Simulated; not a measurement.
# Hf2Zr: a trial structure relaxed, part 2 of 2

Aim: relax Hf2Zr from this start, CaCl2 type (Pnnm, No. 58), and see where it ends.

DFT PBE, scalar-relativistic, plane waves, PAW. The steps go on from the part before.

**4. Relaxing cell and atoms**

Input file input.yaml:

```yaml
crystal:
  lattice:
    - [-1.5296163177, 2.5866860867, 4.4050203838]
    - [1.5296163177, -2.5866860867, 4.4050203838]
    - [1.5296163177, 2.5866860867, -4.4050203838]
  atoms:
    - { symbol: Zr, position: [0.0, 0.0, 0.0] }
    - { symbol: Hf, position: [0.6872559616, 0.1872559616, 0.5] }
    - { symbol: Hf, position: [0.3127440384, 0.8127440384, 0.5] }
basis:
  ecutwfc: 420
kpoints:
  mp_grid: { grid: [18, 18, 18] }
hamiltonian:
  xc: pbe
scf:
  occupations: { method: gaussian, width: 0.1 }
output:
  forces: true
  stress: true
  eigenvalues: true
relax:
  adjacent_minimum: "off"
  f_tol: 0.01
  max_steps: 80
  cell: { stress_tol: 0.05 }
```

Started as:

```sh
> dft run input.yaml --threads 1 --pin off --max-ram 2560MiB --backend cpu --events-out ev --progress --plain --runs-dir out
```

The log of the run:

```text
Warning: RAYON_NUM_THREADS=1 ignored (pool sized by the plan → 1); use --threads N
Engine: dft, aarch64-unknown-linux-gnu
Pseudopotentials: kind: paw
Pseudopotential: Zr, paw, valence charge 12, recommended cutoff 420 eV (normal), Zr.paw
Pseudopotential: Hf, paw, valence charge 26, recommended cutoff 420 eV (normal), Hf.paw
Functional definition: PBE
  parameter kappa = 0.804
  parameter beta = 0.06672455060314922
  exchange = pbe_x(kappa = kappa, mu = beta*pi^2/3)
  correlation = pbe_c(beta = beta)
Crystal: 3 atoms, lattice volume = 69.716 Å³
Basis set: ecut = 420 eV, 1355 PW (Γ), exchange–correlation on 72×72×72 points (8 copies of the dense FFT grid, shifted against one another)
Bands: 39, of which v1, the nominal top of the filled ones, is band 32 counted from 1 (31 counted from 0)
Symmetry: 8 space group operations
Space group: Immm (ITA 71), of the structure as read, at distance tolerance 4.1e-5 Å
k-points: 865 of 5832
Non-local potential: Zr, projectors of the file, l = 0: 3, l = 1: 2, l = 2: 2, l = 3: 2
Non-local potential: Hf, projectors of the file, l = 0: 3, l = 1: 2, l = 2: 2, l = 3: 3
PAW form: soft (Blöchl's): semilocal exchange-correlation on the pseudo side does not see the compensation charge
PAW one-centre angular grid: Zr, 590 points (default); XC on 64 Gauss nodes
PAW one-centre angular grid: Hf, 590 points (default); XC on 64 Gauss nodes
Initial density: superposition of atomic densities (neutral atoms: chi_scale 0, normalization atom), corrected by the library's trained network
Initial wavefunctions: pseudopotential atomic-orbital guess
Functional: x = pbe(κ = 0.804, μ = 0.2195149727645171), c = pbe(β = 0.06672455060314922)
SCF iter   1: F=—  HF=-35626.013203 eV  |F-HF|=—  |Δ(HF+E_count)|=         —  Δρ=4.14e-3  dr2=1.91e-2  ethr=1.77e-3  ⟨swp⟩=4.0  Hψ=102172  notcnv=0
preconditioner: auto → Kerker (q_TF=auto, 2.690 Å⁻¹)  [metal: Δε(μ)=0.001 eV  Ē_g=17.010 eV  σ=0.100 eV  W_gap=0.00  n_scr=20 (ndim 8)  ℏωp=33.9 eV  f_vac=0.000  D(μ)=3.44/eV (n_scr^D=38)]
SCF iter   2: F=—  HF=-35626.012011 eV  |F-HF|=—  |Δ(HF+E_count)|=   1.19e-3  Δρ=2.36e-3  dr2=3.30e-3  ethr=2.98e-5  ⟨swp⟩=1.5  Hψ=41197  notcnv=0
SCF iter   3: F=—  HF=-35626.011936 eV  |F-HF|=—  |Δ(HF+E_count)|=   7.48e-5  Δρ=9.35e-4  dr2=7.15e-4  ethr=5.15e-6  ⟨swp⟩=2.9  Hψ=54102  notcnv=0
SCF iter   4: F=—  HF=-35626.011923 eV  |F-HF|=—  |Δ(HF+E_count)|=   1.27e-5  Δρ=3.47e-4  dr2=8.27e-5  ethr=1.12e-6  ⟨swp⟩=2.0  Hψ=58086  notcnv=0
SCF iter   5: F=—  HF=-35626.011836 eV  |F-HF|=—  |Δ(HF+E_count)|=   8.73e-5  Δρ=1.47e-4  dr2=1.21e-5  ethr=1.29e-7  ⟨swp⟩=2.0  Hψ=59880  notcnv=0
SCF iter   6: F=—  HF=-35626.011832 eV  |F-HF|=—  |Δ(HF+E_count)|=   4.17e-6  Δρ=2.64e-5  dr2=4.55e-7  ethr=1.88e-8  ⟨swp⟩=3.0  Hψ=60864  notcnv=0
SCF iter   7: F=-35626.011832 eV  HF=-35626.011832 eV  |F-HF|=5.11e-9  |Δ(HF+E_count)|=   1.06e-9  Δρ=6.02e-6  dr2=2.64e-8  ethr=1.56e-10  ⟨swp⟩=8.1  Hψ=137704  notcnv=0
SCF 1 converged in 7 iterations: F = -35626.011832 eV  dr2 = 2.64e-8
relax step   1: F+E_penalty+E_count = -35626.01183163 eV  Δ(F+E_penalty+E_count) = +0.000e0 eV  max|allowed force component| = 4.434e-2 eV/Å  Δτ_max = 0.0000 Å  P = -0.103 GPa  Ω = 69.716 Å³  (7 SCF iters, dr2 threshold 1.00e-7 eV, accepted)
Crystal: 3 atoms, lattice volume = 69.474 Å³
Basis set: ecut = 420 eV, 1343 PW (Γ), exchange–correlation on 72×72×72 points (8 copies of the dense FFT grid, shifted against one another)
Initial density: handed on by an earlier stage of this run
Initial wavefunctions: those handed on with the density
iter 1 solved again at ethr=2.10e-6 eV; its pass at ethr=3.10e-3 eV (dr2=1.35e-3 eV) is discarded
SCF iter   1: F=—  HF=-35626.012116 eV  |F-HF|=—  |Δ(HF+E_count)|=         —  Δρ=1.04e-3  dr2=1.34e-3  ethr=2.10e-6  ⟨swp⟩=2.0  Hψ=149082  notcnv=0
preconditioner: auto → Kerker (q_TF=auto, 2.691 Å⁻¹)  [metal: Δε(μ)=0.001 eV  Ē_g=17.024 eV  σ=0.100 eV  W_gap=0.00  n_scr=20 (ndim 8)  ℏωp=33.9 eV  f_vac=0.000  D(μ)=3.39/eV (n_scr^D=38)]
SCF iter   2: F=—  HF=-35626.011905 eV  |F-HF|=—  |Δ(HF+E_count)|=   2.11e-4  Δρ=6.05e-4  dr2=5.36e-4  ethr=2.10e-6  ⟨swp⟩=1.0  Hψ=33735  notcnv=0
SCF iter   3: F=—  HF=-35626.011786 eV  |F-HF|=—  |Δ(HF+E_count)|=   1.19e-4  Δρ=1.10e-4  dr2=1.67e-5  ethr=8.38e-7  ⟨swp⟩=2.0  Hψ=38981  notcnv=0
SCF iter   4: F=—  HF=-35626.011782 eV  |F-HF|=—  |Δ(HF+E_count)|=   4.20e-6  Δρ=7.75e-5  dr2=3.32e-6  ethr=2.61e-8  ⟨swp⟩=2.0  Hψ=61217  notcnv=0
SCF iter   5: F=—  HF=-35626.011781 eV  |F-HF|=—  |Δ(HF+E_count)|=   1.16e-6  Δρ=2.60e-5  dr2=6.53e-7  ethr=5.19e-9  ⟨swp⟩=2.5  Hψ=65846  notcnv=0
SCF iter   6: F=-35626.011780 eV  HF=-35626.011781 eV  |F-HF|=3.80e-8  |Δ(HF+E_count)|=   1.23e-7  Δρ=8.98e-6  dr2=9.41e-8  ethr=1.92e-10  ⟨swp⟩=3.3  Hψ=145034  notcnv=0
SCF 2 converged in 6 iterations: F = -35626.011780 eV  dr2 = 9.41e-8
relax step   2: F+E_penalty+E_count = -35626.01178046 eV  Δ(F+E_penalty+E_count) = +5.117e-5 eV  max|allowed force component| = 5.388e-2 eV/Å  Δτ_max = 0.0130 Å  P = +0.074 GPa  Ω = 69.474 Å³  energy of the carried Pulay correction = +4.926e-5 eV  (6 SCF iters, dr2 threshold 1.23e-7 eV, rejected (line search))
Crystal: 3 atoms, lattice volume = 69.585 Å³
Basis set: ecut = 420 eV, 1347 PW (Γ), exchange–correlation on 72×72×72 points (8 copies of the dense FFT grid, shifted against one another)
iter 1 solved again at ethr=5.63e-7 eV; its pass at ethr=3.10e-3 eV (dr2=3.61e-4 eV) is discarded
SCF iter   1: F=—  HF=-35626.012271 eV  |F-HF|=—  |Δ(HF+E_count)|=         —  Δρ=5.41e-4  dr2=3.54e-4  ethr=5.63e-7  ⟨swp⟩=2.0  Hψ=147932  notcnv=0
preconditioner: auto → Kerker (q_TF=auto, 2.691 Å⁻¹)  [metal: Δε(μ)=0.001 eV  Ē_g=17.028 eV  σ=0.100 eV  W_gap=0.01  n_scr=20 (ndim 8)  ℏωp=33.9 eV  f_vac=0.000  D(μ)=3.36/eV (n_scr^D=34)]
SCF iter   2: F=—  HF=-35626.012217 eV  |F-HF|=—  |Δ(HF+E_count)|=   5.45e-5  Δρ=3.11e-4  dr2=1.39e-4  ethr=5.53e-7  ⟨swp⟩=1.0  Hψ=33735  notcnv=0
SCF iter   3: F=—  HF=-35626.012185 eV  |F-HF|=—  |Δ(HF+E_count)|=   3.18e-5  Δρ=6.44e-5  dr2=6.14e-6  ethr=2.18e-7  ⟨swp⟩=2.0  Hψ=40004  notcnv=0
SCF iter   4: F=—  HF=-35626.012180 eV  |F-HF|=—  |Δ(HF+E_count)|=   5.09e-6  Δρ=4.16e-5  dr2=1.09e-6  ethr=9.59e-9  ⟨swp⟩=2.0  Hψ=61193  notcnv=0
SCF iter   5: F=—  HF=-35626.012181 eV  |F-HF|=—  |Δ(HF+E_count)|=   5.00e-7  Δρ=1.48e-5  dr2=2.04e-7  ethr=1.71e-9  ⟨swp⟩=2.4  Hψ=59961  notcnv=0
SCF iter   6: F=—  HF=-35626.012180 eV  |F-HF|=—  |Δ(HF+E_count)|=   3.46e-8  Δρ=4.62e-6  dr2=2.38e-8  ethr=3.18e-10  ⟨swp⟩=2.0  Hψ=38877  notcnv=0
SCF iter   7: F=—  HF=-35626.012180 eV  |F-HF|=—  |Δ(HF+E_count)|=   3.65e-9  Δρ=1.49e-6  dr2=1.80e-9  ethr=3.72e-11  ⟨swp⟩=2.1  Hψ=50261  notcnv=0
SCF iter   8: F=—  HF=-35626.012180 eV  |F-HF|=—  |Δ(HF+E_count)|=  3.27e-10  Δρ=2.78e-7  dr2=3.89e-11  ethr=2.81e-12  ⟨swp⟩=2.5  Hψ=55948  notcnv=0
SCF iter   9: F=-35626.012180 eV  HF=-35626.012180 eV  |F-HF|=7.28e-12  |Δ(HF+E_count)|=    0.00e0  Δρ=8.18e-8  dr2=3.62e-12  ethr=1.00e-12  ⟨swp⟩=6.0  Hψ=165090  notcnv=0
the search or the solves at the SCF's close seem to have found levels that the self-consistency loop had missed (the run counts 1). By its estimate they hold under 1e-12 electrons; where the run keeps them, the occupations were computed again with them
SCF 3 converged in 9 iterations: F = -35626.012180 eV  dr2 = 3.62e-12
relax step   3: F+E_penalty+E_count = -35626.01218048 eV  Δ(F+E_penalty+E_count) = -3.488e-4 eV  max|allowed force component| = 1.323e-3 eV/Å  Δτ_max = 0.0060 Å  P = +0.007 GPa  Ω = 69.585 Å³  energy of the carried Pulay correction = +2.671e-5 eV  (9 SCF iters, accepted)
Initial wavefunctions: pseudopotential atomic-orbital guess (no wavefunctions were taken with the density)
iter 1 solved again at ethr=6.25e-9 eV; its pass at ethr=3.10e-3 eV (dr2=4.00e-6 eV) is discarded
SCF iter   1: F=—  HF=-35626.012155 eV  |F-HF|=—  |Δ(HF+E_count)|=         —  Δρ=2.33e-6  dr2=5.34e-10  ethr=6.25e-9  ⟨swp⟩=3.8  Hψ=207922  notcnv=0
preconditioner: auto → Kerker (q_TF=auto, 2.691 Å⁻¹)  [metal: Δε(μ)=0.001 eV  Ē_g=17.026 eV  σ=0.100 eV  W_gap=0.01  n_scr=20 (ndim 8)  ℏωp=33.9 eV  f_vac=0.000  D(μ)=3.38/eV (n_scr^D=34)]
SCF iter   2: F=—  HF=-35626.012154 eV  |F-HF|=—  |Δ(HF+E_count)|=   1.35e-6  Δρ=1.61e-6  dr2=9.75e-10  ethr=1.00e-12  ⟨swp⟩=3.2  Hψ=88741  notcnv=0
SCF iter   3: F=—  HF=-35626.012154 eV  |F-HF|=—  |Δ(HF+E_count)|=  1.67e-10  Δρ=9.29e-7  dr2=1.70e-10  ethr=1.00e-12  ⟨swp⟩=2.0  Hψ=58774  notcnv=0
SCF iter   4: F=-35626.012154 eV  HF=-35626.012154 eV  |F-HF|=0.00e0  |Δ(HF+E_count)|=  6.55e-11  Δρ=1.78e-7  dr2=1.15e-11  ethr=1.00e-12  ⟨swp⟩=5.2  Hψ=178818  notcnv=0
SCF 4 converged in 4 iterations: F = -35626.012154 eV  dr2 = 1.15e-11
relax step   4: F+E_penalty+E_count = -35626.01215371 eV  Δ(F+E_penalty+E_count) = +2.677e-5 eV  max|allowed force component| = 1.325e-3 eV/Å  Δτ_max = 0.0000 Å  P = +0.007 GPa  Ω = 69.585 Å³  stress off target by 2.19e-2 GPa  SCF on the basis re-selected at this cell (its energy is not comparable with the rows above)  (4 SCF iters)
basis re-selected at this cell: Δ(F+E_penalty+E_count) = +2.677e-5 eV, ΔP = +0.000 GPa vs the last step (what re-selecting the basis moved, of the pressure what is left beyond the Pulay correction that the steps carried, after the strain that the cell walked since its last selection, with what the two solves' SCF thresholds leave and, on support functions, any second-order correction that the steps lacked; it is no measure of the basis error at this ecutwfc). This SCF's stress stands 2.19e-2 GPa from its target on what of the cell is left free (relax.cell.stress_tol is 5.00e-2 GPa) and its largest allowed force component is 1.33e-3 eV/Å (relax.f_tol is 1.00e-2 eV/Å): within both
SCF converged after 4 iterations
Free energy (F): -35626.012154 eV
Harris-Foulkes:  -35626.012154 eV  (|F-HF|=0.00e0)
Internal energy: -35625.995275 eV  (E = F + TS)
E sigma→0 (E₀):  -35626.003715 eV
Entropy (-TS):   -0.016878 eV (-5.626 meV/atom)
Fermi energy:    17.147049 eV
--- Per-component energies (eV) ---
  E_band       = -115.117467
  E_kinetic    = 1181.817509
  E_local      = -12057.940102  (includes V_loc(G=0)·N_el)
  E_nonlocal   = -2407.632387
  E_hartree    = 5564.311799
  E_xc         = -761.618973
  E_vxc        = -722.981801  (∫ρ·V_xc dr)
  E_paw        = -16809.887676  (= ΣΔE_a)
  E_vpaw       = 2762.995348  (= ΣTr[D̂ρ^β])
  E_aug_tail   = 0.000022  (compensation charges beyond the density's cutoff)
  E_ewald      = -10335.045468
  E_smearing   = -0.016878  (= −TS)
  E_closure    = -0.000000  (closes the sum)
  Σ components = -35626.012154   (vs F -35626.012154, Δ=0.00e0)
--- Forces (eV/Å), atoms counted from 1 ---
  atom   1  Zr     0.00000000     0.00000000     0.00000000
  atom   2  Hf     0.00000000     0.00000000    -0.00132549
  atom   3  Hf     0.00000000    -0.00000000     0.00132549
  max |Σ_I F_I| component: 6.31e-30 eV/Å
--- Stress (GPa, compression-positive) ---
        0.008558      -0.000000       0.000000
       -0.000000      -0.009667       0.000000
        0.000000       0.000000       0.021950
  P = ⅓ Tr σ = 0.0069 GPa (0.069 kbar)
--- Band table (eV; the first three rows and the last of 865) ---
  k-point 0: bands = ["-44.5370", "-44.4958", "-31.2160", "-13.4132", "-13.2960", "-13.1480", "-12.9835", "-12.9638", "-12.8631", "-9.3159", "-9.2354", "-8.9126", "5.4790", "5.4867", "5.4950", "5.5144", "5.5147", "5.5154", "5.5173", "5.5183", "5.5195", "5.5299", "5.5378", "5.5423", "5.5467", "5.5562", "10.6792", "15.3304", "15.5780", "16.4498", "16.4571", "16.7014", "17.3649", "17.9235", "19.0755", "19.2453", "19.2759", "19.9099", "20.6754"]
  k-point 1: bands = ["-44.5355", "-44.4953", "-31.2136", "-13.4068", "-13.2960", "-13.1441", "-12.9864", "-12.9798", "-12.8827", "-9.3138", "-9.2331", "-8.9367", "5.4802", "5.4880", "5.4959", "5.5125", "5.5147", "5.5161", "5.5170", "5.5176", "5.5209", "5.5298", "5.5361", "5.5422", "5.5471", "5.5541", "10.7810", "15.4260", "15.5898", "16.4206", "16.5193", "16.6159", "17.3515", "17.9423", "19.0598", "19.2461", "19.2658", "19.8077", "20.6412"]
  k-point 2: bands = ["-44.5313", "-44.4941", "-31.2067", "-13.3886", "-13.2962", "-13.1347", "-13.0236", "-12.9987", "-12.9351", "-9.3076", "-9.2265", "-9.0057", "5.4838", "5.4916", "5.4986", "5.5102", "5.5135", "5.5137", "5.5176", "5.5181", "5.5235", "5.5289", "5.5320", "5.5419", "5.5477", "5.5487", "11.0791", "15.6041", "15.6914", "16.3030", "16.4245", "16.7406", "17.2466", "18.0291", "18.9406", "19.2205", "19.2777", "19.6328", "20.5551"]
  k-point 864: bands = ["-44.5306", "-44.5021", "-31.2169", "-13.4519", "-13.2733", "-13.1480", "-12.9770", "-12.9491", "-12.8513", "-9.3025", "-9.2721", "-8.9094", "5.4791", "5.4865", "5.4980", "5.5140", "5.5166", "5.5198", "5.5243", "5.5265", "5.5268", "5.5269", "5.5294", "5.5305", "5.5357", "5.5575", "12.5793", "13.4870", "14.3002", "15.5022", "16.1531", "17.7394", "17.8713", "18.3319", "18.4310", "19.5785", "19.9087", "20.5134", "20.7768"]
--- Relaxed structure (3 steps of the walk, 2 accepted, 1 SCFs on fresh bases) ---
  F+E_penalty+E_count = -35626.01215371 eV   max|allowed force component| = 1.325e-3 eV/Å   (the final SCF, on the basis selected at the relaxed cell)
  cell:  # Å, volume = 69.5846 Å³
    - [-1.528968395736386, 2.5840730719718428, 4.403010621325191]
    - [1.528968395736386, -2.5840730719718428, 4.403010621325191]
    - [1.528968395736386, 2.5840730719718428, -4.403010621325191]
  atoms:
    - { symbol: Zr, position: [1.163367118096718e-36, 3.027849329695873e-36, 4.1912164477925907e-36] }
    - { symbol: Hf, position: [0.6865751884827217, 0.18657518848272162, 0.5000000000000001] }
    - { symbol: Hf, position: [0.3134248115172785, 0.8134248115172786, 0.5000000000000001] }
```

Run time: 9 min. Hardware: 1 thread of Arm Neoverse V1, shared host; peak memory 1.7 GiB.

The steps of the relaxation:

| step | energy from step 1 (eV/cell) | largest force component (eV/Å) | pressure (GPa) | volume (Å³) |
| --- | --- | --- | --- | --- |
| 1 | 0.0000 | 0.0443 | -0.10 | 69.72 |
| 2 | 0.0001 | 0.0539 | 0.07 | 69.47 |
| 3 | -0.0003 | 0.0013 | 0.01 | 69.58 |
| 4 | -0.0003 | 0.0013 | 0.01 | 69.58 |

Step 1 is the start. Step 4 repeats the geometry before it on a plane-wave basis chosen anew for that cell, so its energy need not be comparable with the rows above. Step 2 was tried and not accepted.

Lengths and angles in the start's conventional setting:

|  | before | after | change |
| --- | --- | --- | --- |
| a (Å) | 3.059 | 3.058 | 0.0 % |
| b (Å) | 5.173 | 5.168 | -0.1 % |
| c (Å) | 8.810 | 8.806 | 0.0 % |
| volume (Å³/atom) | 23.24 | 23.19 | -0.2 % |
| shortest distance (Å) | 3.059 | 3.058 | 0.0 % |
| space group (0.01 Å) | Immm | Immm | same |

The run keeps the 8 symmetry operations of the start, so it could not have lowered the symmetry.

**5. Results**

What follows sums up all 2 parts. Changes of volume or cell count from the first structure of part 1.

Formation energies count from the elements, computed with the same settings in runs not shown here.

```
                          quantity                                                                      value
               cell (conventional)  a = 3.058 Å, b = 5.168 Å, c = 8.806 Å, α = 90.00°, β = 90.00°, γ = 90.00°
                       space group                                                              Immm (No. 71)
                            volume                                                              23.19 Å³/atom
                   gap on the mesh                                                               none (metal)
formation energy from the elements                                                             +0.185 eV/atom
```

The structure ended in another space group than at the start: Pnnm to Immm. The formation energy of +0.18 eV/atom is positive, so the elements lie lower than this structure; another structure of the compound can lie lower. The runs treat Hf without spin-orbit coupling.
